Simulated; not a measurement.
# InBi2B: how the settings move a single-point run

Aim: see which settings change the result for InBi2B, by how much, and at what cost. The cell is built on a prototype (ordering on zincblende) and needn't be the phase found in nature.

Computed with an electronic-structure code (reference: DFT, PBE, plane waves, PAW, unless a step's input says otherwise).

1 further run of the same task is left out (for a known fault of the program).

**1. The system as given**

Symmetry: R3m, No. 160, trigonal system. The conventional cell has a = 4.269 Å, b = 4.269 Å, c = 22.252 Å, α = 90.00°, β = 90.00°, γ = 120.00°. B (site symmetry 3m) is surrounded by 4 Bi at 2.38 to 2.56 Å. In (site symmetry 3m) is surrounded by 4 Bi at 2.84 to 2.92 Å. Bi (site symmetry 3m) is surrounded by 3 B at 2.56 Å and 1 In at 2.92 Å. Bi (site symmetry 3m) has 1 B at 2.38 Å as nearest neighbours.

As a file:

```cif
data_structure
_symmetry_space_group_name_H-M 'R3m:H'
_symmetry_Int_Tables_number 160
_cell_length_a 4.2692
_cell_length_b 4.2692
_cell_length_c 22.2519
_cell_angle_alpha 90.000
_cell_angle_beta 90.000
_cell_angle_gamma 120.000
_cell_volume 351.23
loop_
_atom_site_label
_atom_site_type_symbol
_atom_site_symmetry_multiplicity
_atom_site_Wyckoff_symbol
_atom_site_fract_x
_atom_site_fract_y
_atom_site_fract_z
_atom_site_occupancy
B1 B 3 a 0.00000 0.00000 0.00108 1
In1 In 3 a 0.33333 0.66667 0.17153 1
Bi1 Bi 3 a 0.33333 0.66667 0.30288 1
Bi2 Bi 3 a 0.00000 0.00000 0.10784 1
```

**2. Reference**

File input.yaml:

```yaml
crystal:
  lattice:
    - [2.1345902575, 1.2324062598, 7.4173014321]
    - [-2.1345902575, 1.2324062598, 7.4173014321]
    - [0.0, -2.4648125195, 7.4173014321]
  atoms:
    - { symbol: B, position: [0.9989194206, -0.0010805794, -0.0010805794] }
    - { symbol: In, position: [0.4951355303, 0.4951355303, 0.4951355303] }
    - { symbol: Bi, position: [0.3637880814, 0.3637880814, 0.3637880814] }
    - { symbol: Bi, position: [0.8921569676, 0.8921569676, 0.8921569676] }
kpoints:
  mp_grid: { grid: [6, 6, 6] }
hamiltonian:
  xc: pbe
scf:
  occupations: { method: fermi_dirac, width: 0.02 }
  n_extra_bands: 5
output:
  forces: true
  stress: true
  eigenvalues: true
  write_density: true
  write_potential: true
  elf: true
  volumetric_format: npy
```

Command:

```console
> dft run input.yaml --threads 4 --pin off --max-ram 3686MiB --backend cpu --events-out ev --progress --plain --runs-dir out
```

Output, shortened:

```text
Warning: RAYON_NUM_THREADS=4 ignored (pool sized by the plan → 4); use --threads N
[...]
scf.n_extra_bands = 5 over 23 filled bands (N_el = 46.0): the run solves 28 bands
[...]
Pseudopotentials: kind: paw
Pseudopotential: B, paw, valence charge 3, recommended cutoff 420 eV (normal), B.paw
Pseudopotential: In, paw, valence charge 13, recommended cutoff 420 eV (normal), In.paw
Pseudopotential: Bi, paw, valence charge 15, recommended cutoff 420 eV (normal), Bi.paw
Functional definition: PBE
[...]
Crystal: 4 atoms, lattice volume = 117.075 Å³
Basis set: ecut = 420 eV, 2269 PW (Γ), FFT grids on a1−a2, a2, −a2+a3, exchange–correlation on 60×108×60 points (8 copies of the dense FFT grid, shifted against one another)
Bands: 28, of which v1, the nominal top of the filled ones, is band 23 counted from 1 (22 counted from 0)
Symmetry: 6 space group operations
Space group: R3m (ITA 160), of the structure as read, at distance tolerance 4.9e-5 Å
k-points: 32 of 216 (time reversal used)
[...]
SCF iter   1: F=—  HF=-30544.392272 eV  |F-HF|=—  |Δ(HF+E_count)|=         —  Δρ=2.08e-3  dr2=1.38e-2  ethr=1.77e-3  ⟨swp⟩=6.4  Hψ=4184  notcnv=0
[...]
SCF iter   7: F=-30544.390932 eV  HF=-30544.390932 eV  |F-HF|=1.39e-8  |Δ(HF+E_count)|=   3.15e-8  Δρ=3.83e-6  dr2=3.58e-8  ethr=2.17e-10  ⟨swp⟩=9.9  Hψ=6749  notcnv=0
[...]
SCF converged after 7 iterations
Free energy (F): -30544.390932 eV
[...]
E sigma→0 (E₀):  -30544.389489 eV
Entropy (-TS):   -0.002888 eV (-0.722 meV/atom)
Fermi energy:    8.636554 eV
[...]
--- Forces (eV/Å), atoms counted from 1 ---
  atom   1  B      0.00000000     0.00000000     0.02964373
  atom   2  In     0.00000000    -0.00000000    -0.18596706
  atom   3  Bi     0.00000000    -0.00000000    -0.12637860
  atom   4  Bi     0.00000000     0.00000000     0.28272876
[...]
--- Stress (GPa, compression-positive) ---
        1.127629       0.000000       0.000000
        0.000000       1.127629       0.000000
        0.000000       0.000000       1.767457
  P = ⅓ Tr σ = 1.3409 GPa (13.409 kbar)
--- Band table (eV; the first three rows and the last of 32) ---
[...]
```

Run time: 7.2 s. Hardware: 4 threads of Arm Neoverse N1, shared host; peak memory 0.44 GiB.

**3. Changing settings: dr2_threshold 1.0e-12**

Changes to input.yaml since step 2:

```diff
@@ -17,2 +17,4 @@
   n_extra_bands: 5
+  convergence: { dr2_threshold: 1.0e-12 }
+  max_iter: 88
 output:
@@ -21,5 +23 @@
   eigenvalues: true
-  write_density: true
-  write_potential: true
-  elf: true
-  volumetric_format: npy
```

Command:

```console
> dft run input.yaml --threads 4 --pin off --max-ram 3686MiB --backend cpu --events-out ev --progress --plain --runs-dir out
```

Output, shortened:

```text
Warning: RAYON_NUM_THREADS=4 ignored (pool sized by the plan → 4); use --threads N
[...]
scf.n_extra_bands = 5 over 23 filled bands (N_el = 46.0): the run solves 28 bands
[...]
[... 5 set-up lines as earlier in the session ...]
[...]
Crystal: 4 atoms, lattice volume = 117.075 Å³
Basis set: ecut = 420 eV, 2269 PW (Γ), FFT grids on a1−a3, a2−a3, a3, exchange–correlation on 60×60×108 points (8 copies of the dense FFT grid, shifted against one another)
Bands: 28, of which v1, the nominal top of the filled ones, is band 23 counted from 1 (22 counted from 0)
[... 1 set-up line as earlier in the session ...]
[...]
SCF iter   1: F=—  HF=-30544.392200 eV  |F-HF|=—  |Δ(HF+E_count)|=         —  Δρ=2.08e-3  dr2=1.38e-2  ethr=1.77e-3  ⟨swp⟩=6.4  Hψ=4182  notcnv=0
[...]
SCF iter  12: F=-30544.390932 eV  HF=-30544.390932 eV  |F-HF|=1.09e-11  |Δ(HF+E_count)|=  7.28e-12  Δρ=6.98e-9  dr2=6.42e-14  ethr=1.00e-12  ⟨swp⟩=7.1  Hψ=3832  notcnv=0
[...]
SCF converged after 12 iterations
Free energy (F): -30544.390932 eV
[...]
E sigma→0 (E₀):  -30544.389488 eV
Entropy (-TS):   -0.002888 eV (-0.722 meV/atom)
Fermi energy:    8.636545 eV
[...]
--- Forces (eV/Å), atoms counted from 1 ---
  atom   1  B     -0.00000000     0.00000000     0.02968297
  atom   2  In     0.00000000    -0.00000000    -0.18596527
  atom   3  Bi     0.00000000    -0.00000000    -0.12641830
  atom   4  Bi    -0.00000000     0.00000000     0.28270053
[...]
--- Stress (GPa, compression-positive) ---
        1.127674       0.000000       0.000000
        0.000000       1.127674       0.000000
        0.000000       0.000000       1.767378
  P = ⅓ Tr σ = 1.3409 GPa (13.409 kbar)
--- Band table (eV; the first three rows and the last of 32) ---
[...]
```

Wall time 6.5 s (4 threads of Arm Neoverse N1, shared host); peak memory 0.42 GiB.

Same state: the changed convergence setting leaves the energy within 0.5 meV/atom.

**4. Variant: occupations.method gaussian, occupations.width 0.05**

Changes to input.yaml since step 2:

```diff
@@ -15,3 +15,3 @@
 scf:
-  occupations: { method: fermi_dirac, width: 0.02 }
+  occupations: { method: gaussian, width: 0.05 }
   n_extra_bands: 5
@@ -21,5 +21 @@
   eigenvalues: true
-  write_density: true
-  write_potential: true
-  elf: true
-  volumetric_format: npy
```

Command:

```console
> dft run input.yaml --threads 4 --pin off --max-ram 3686MiB --backend cpu --events-out ev --progress --plain --runs-dir out
```

Output, shortened:

```text
Warning: RAYON_NUM_THREADS=4 ignored (pool sized by the plan → 4); use --threads N
[...]
scf.n_extra_bands = 5 over 23 filled bands (N_el = 46.0): the run solves 28 bands
[...]
[... 5 set-up lines as earlier in the session ...]
[...]
Crystal: 4 atoms, lattice volume = 117.075 Å³
Basis set: ecut = 420 eV, 2269 PW (Γ), FFT grids on a1−a3, a2−a3, a3, exchange–correlation on 60×60×108 points (8 copies of the dense FFT grid, shifted against one another)
Bands: 28, of which v1, the nominal top of the filled ones, is band 23 counted from 1 (22 counted from 0)
[... 1 set-up line as earlier in the session ...]
[...]
SCF iter   1: F=—  HF=-30544.392206 eV  |F-HF|=—  |Δ(HF+E_count)|=         —  Δρ=2.08e-3  dr2=1.37e-2  ethr=1.77e-3  ⟨swp⟩=6.0  Hψ=4102  notcnv=0
[...]
SCF iter   7: F=-30544.390916 eV  HF=-30544.390916 eV  |F-HF|=1.10e-8  |Δ(HF+E_count)|=   2.80e-8  Δρ=3.90e-6  dr2=3.28e-8  ethr=2.17e-10  ⟨swp⟩=7.2  Hψ=4416  notcnv=0
[...]
SCF converged after 7 iterations
Free energy (F): -30544.390916 eV
[...]
E sigma→0 (E₀):  -30544.389469 eV
Entropy (-TS):   -0.002893 eV (-0.723 meV/atom)
Fermi energy:    8.637254 eV
[...]
--- Forces (eV/Å), atoms counted from 1 ---
  atom   1  B      0.00000000     0.00000000     0.02979369
  atom   2  In     0.00000000    -0.00000000    -0.18458206
  atom   3  Bi     0.00000000    -0.00000000    -0.12627773
  atom   4  Bi     0.00000000     0.00000000     0.28109195
[...]
--- Stress (GPa, compression-positive) ---
        1.128213       0.000000       0.000000
        0.000000       1.128213       0.000000
        0.000000       0.000000       1.763240
  P = ⅓ Tr σ = 1.3399 GPa (13.399 kbar)
--- Band table (eV; the first three rows and the last of 32) ---
[...]
```

Wall time 5 s (4 threads of Arm Neoverse N1, shared host); peak memory 0.42 GiB.

Changing the smearing leaves the energy as it was (0.0 meV/atom).

**5. Changing settings: mp_grid.shift [0, 0, 0.5]**

Changes to input.yaml since step 2:

```diff
@@ -11,3 +11,3 @@
 kpoints:
-  mp_grid: { grid: [6, 6, 6] }
+  mp_grid: { grid: [6, 6, 6], shift: [0, 0, 0.5] }
 hamiltonian:
@@ -21,5 +21 @@
   eigenvalues: true
-  write_density: true
-  write_potential: true
-  elf: true
-  volumetric_format: npy
```

Command:

```console
> dft run input.yaml --threads 4 --pin off --max-ram 3686MiB --backend cpu --events-out ev --progress --plain --runs-dir out
```

Output, shortened:

```text
Warning: crystal.symmetry: narrowed to the stabiliser of the k-point mesh — unitary ops 6 → 2; excluded 4 operations that carry a point of the 6×6×6 mesh (shift [0, 0, 0.5]) off the mesh (the run samples exactly the mesh kpoints.mp_grid names, as under crystal.symmetry.detect: false, and [...]
Warning: RAYON_NUM_THREADS=4 ignored (pool sized by the plan → 4); use --threads N
[...]
scf.n_extra_bands = 5 over 23 filled bands (N_el = 46.0): the run solves 28 bands
[...]
[... 5 set-up lines as earlier in the session ...]
[...]
Crystal: 4 atoms, lattice volume = 117.075 Å³
Basis set: ecut = 420 eV, 2269 PW (Γ), FFT grids on a1−a3, a2−a3, a3, exchange–correlation on 60×60×108 points (8 copies of the dense FFT grid, shifted against one another)
Bands: 28, of which v1, the nominal top of the filled ones, is band 23 counted from 1 (22 counted from 0)
Symmetry: 2 space group operations
k-points: 63 of 216 (time reversal used)
[...]
SCF iter   1: F=—  HF=-30544.407031 eV  |F-HF|=—  |Δ(HF+E_count)|=         —  Δρ=2.57e-3  dr2=2.74e-2  ethr=1.77e-3  ⟨swp⟩=6.3  Hψ=8276  notcnv=0
[...]
SCF iter   6: F=-30544.402122 eV  HF=-30544.402122 eV  |F-HF|=2.91e-8  |Δ(HF+E_count)|=   1.10e-6  Δρ=8.38e-6  dr2=9.51e-8  ethr=2.17e-10  ⟨swp⟩=7.1  Hψ=9737  notcnv=0
[...]
SCF converged after 6 iterations
Free energy (F): -30544.402122 eV
[...]
E sigma→0 (E₀):  -30544.401459 eV
Entropy (-TS):   -0.001326 eV (-0.331 meV/atom)
Fermi energy:    8.605216 eV
[...]
--- Forces (eV/Å), atoms counted from 1 ---
  atom   1  B      0.00000000    -0.07134210     0.00918476
  atom   2  In     0.00000000     0.03215079    -0.10697586
  atom   3  Bi     0.00000000     0.08089703    -0.14915778
  atom   4  Bi     0.00000000    -0.04166684     0.24700543
[...]
--- Stress (GPa, compression-positive) ---
        1.343954       0.000000       0.000000
        0.000000       1.196573      -0.100064
        0.000000      -0.100066       1.341866
  P = ⅓ Tr σ = 1.2941 GPa (12.941 kbar)
--- Band table (eV; the first three rows and the last of 63) ---
[...]
```

Wall time 9.2 s (4 threads of Arm Neoverse N1, shared host); peak memory 0.48 GiB.

Changing the k-point mesh moves the energy by -2.8 meV/atom, and the largest force goes from 0.28 to 0.25 eV/Å. Sampling errors of the energy have no fixed sign.

(Part 1 of 2 ends here.)
